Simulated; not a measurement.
# C₃H₆SSe, SMILES C[Se]CC=S: vertical spin-state energies

Program: an electronic-structure code through its Python package.

The cells in order, each with its output:

```python
import warnings

import dft as az
from ase import Atoms
```

```python
warnings.simplefilter("ignore", az.DeckWarning)
```

```python
atoms = Atoms(["C", "Se", "C", "C", "S", "H", "H", "H", "H", "H", "H"], positions=[
    (-1.2163, -0.1417, 1.2785),
    (0.6294, 0.3042, 1.452),
    (0.8262, 0.6465, -0.4722),
    (0.964, -0.6333, -1.2295),
    (1.0369, -0.6457, -2.672),
    (-1.405, -0.9508, 0.5912),
    (-1.6572, -0.3386, 2.2681),
    (-1.7607, 0.801, 0.8479),
    (1.8227, 1.203, -0.559),
    (0.0323, 1.2925, -0.7963),
    (0.793, -1.5941, -0.6882),
])
molecule = az.Crystal.molecule_from_ase(atoms)
```

```python
calc = (
    molecule.calculation()
    .basis(gaussian="cc-pVDZ")
    .functional("CAM-B3LYP")
)
found = {}
for unpaired in [0, 2]:
    rep = calc.spin("collinear", total=unpaired).run().report
    s = unpaired / 2
    found[unpaired] = rep["free_energy_ev"]
    print(f"2S+1 = {unpaired + 1}: E = {found[unpaired]:.5f} eV, <S^2> = {abs(rep['mean_field']['state']['spin_squared']):.3f} (pure state {s * (s + 1):.2f})")
lowest = min(found, key=found.get)
for unpaired, e in found.items():
    print(f"multiplicity {unpaired + 1}: {96.485332 * (e - found[lowest]):.1f} kJ/mol above the lowest")
```

    2S+1 = 1: E = -79392.61279 eV, <S^2> = 0.000 (pure state 0.00)
    2S+1 = 3: E = -79390.32246 eV, <S^2> = 2.006 (pure state 2.00)
    multiplicity 1: 0.0 kJ/mol above the lowest
    multiplicity 3: 221.0 kJ/mol above the lowest

In order: multiplicity 1 (+0.00 eV) and multiplicity 3 (+2.29 eV), all at the one geometry.

Total energies depend on the basis set; only differences at equal settings carry meaning. The geometry is a force-field or estimated start, not a minimum of this method, and the basis set is short of its limit. All parts are taken at fixed geometry, without zero-point energy. Hardware and time: 14 s on 1 thread of Intel(R) Xeon(R) Processor @ 2.30GHz, on a shared host, peak memory 0.63 GiB.
